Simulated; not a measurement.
# C3H2Se: geometry optimisation

Program: an electronic-structure code. Level of theory: RKS PBE0-D4/def2-SVPD. These are calculated values, not measurements.

### 1 The starting structure

SMILES `[Se]=c1cc1`, 6 atoms, charge 0, spin multiplicity 1.

Atoms are counted from 1 here; the program's logs count them from 0.

Bond lengths: Se1–C2 1.775 Å, C2–C3 1.434 Å, C2–C4 1.434 Å, C3–C4 1.345 Å, C3–H5 1.097 Å, C4–H6 1.097 Å. Angles: Se1–C2–C3 152.0°, Se1–C2–C4 152.1°, C3–C2–C4 55.9°, C2–C3–C4 62.0°, C2–C3–H5 150.0°, C4–C3–H5 147.9°, C2–C4–C3 62.0°, C2–C4–H6 150.1°, C3–C4–H6 147.9°.

As a file:

```csv
atom,x (Å),y (Å),z (Å)
Se1,-1.2415,-0.7722,2.0496
C2,-0.3665,-0.2276,0.6045
C3,0.8142,-0.1457,-0.2050
C4,-0.2978,0.4670,-0.6480
H5,1.8703,-0.3908,-0.3725
H6,-0.7788,1.0693,-1.4286
```

### 2 Relaxation

input.yaml

```yaml
crystal:
  periodic: [false, false, false]
  atoms:
    - { symbol: Se, position_ang: [-1.241509, -0.772178, 2.049594] }
    - { symbol: C, position_ang: [-0.366463, -0.227639, 0.60448] }
    - { symbol: C, position_ang: [0.814249, -0.14568, -0.204974] }
    - { symbol: C, position_ang: [-0.29775, 0.46702, -0.647998] }
    - { symbol: H, position_ang: [1.870304, -0.390817, -0.372538] }
    - { symbol: H, position_ang: [-0.778821, 1.069294, -1.428573] }
basis:
  gaussian: { orbitals: def2-SVPD }
hamiltonian:
  xc: pbe0
  dispersion: d4
output:
  forces: true
relax:
  f_tol: 0.003
  max_steps: 120
```

Run with:

```sh
> dft run input.yaml --threads 1 --pin off --max-ram 2560MiB --backend cpu --events-out ev --progress --plain --runs-dir out
```

What time and memory should one allow on 1 thread of Arm Neoverse V2, shared host?

About 29 s, with a peak of 0.27 GiB.
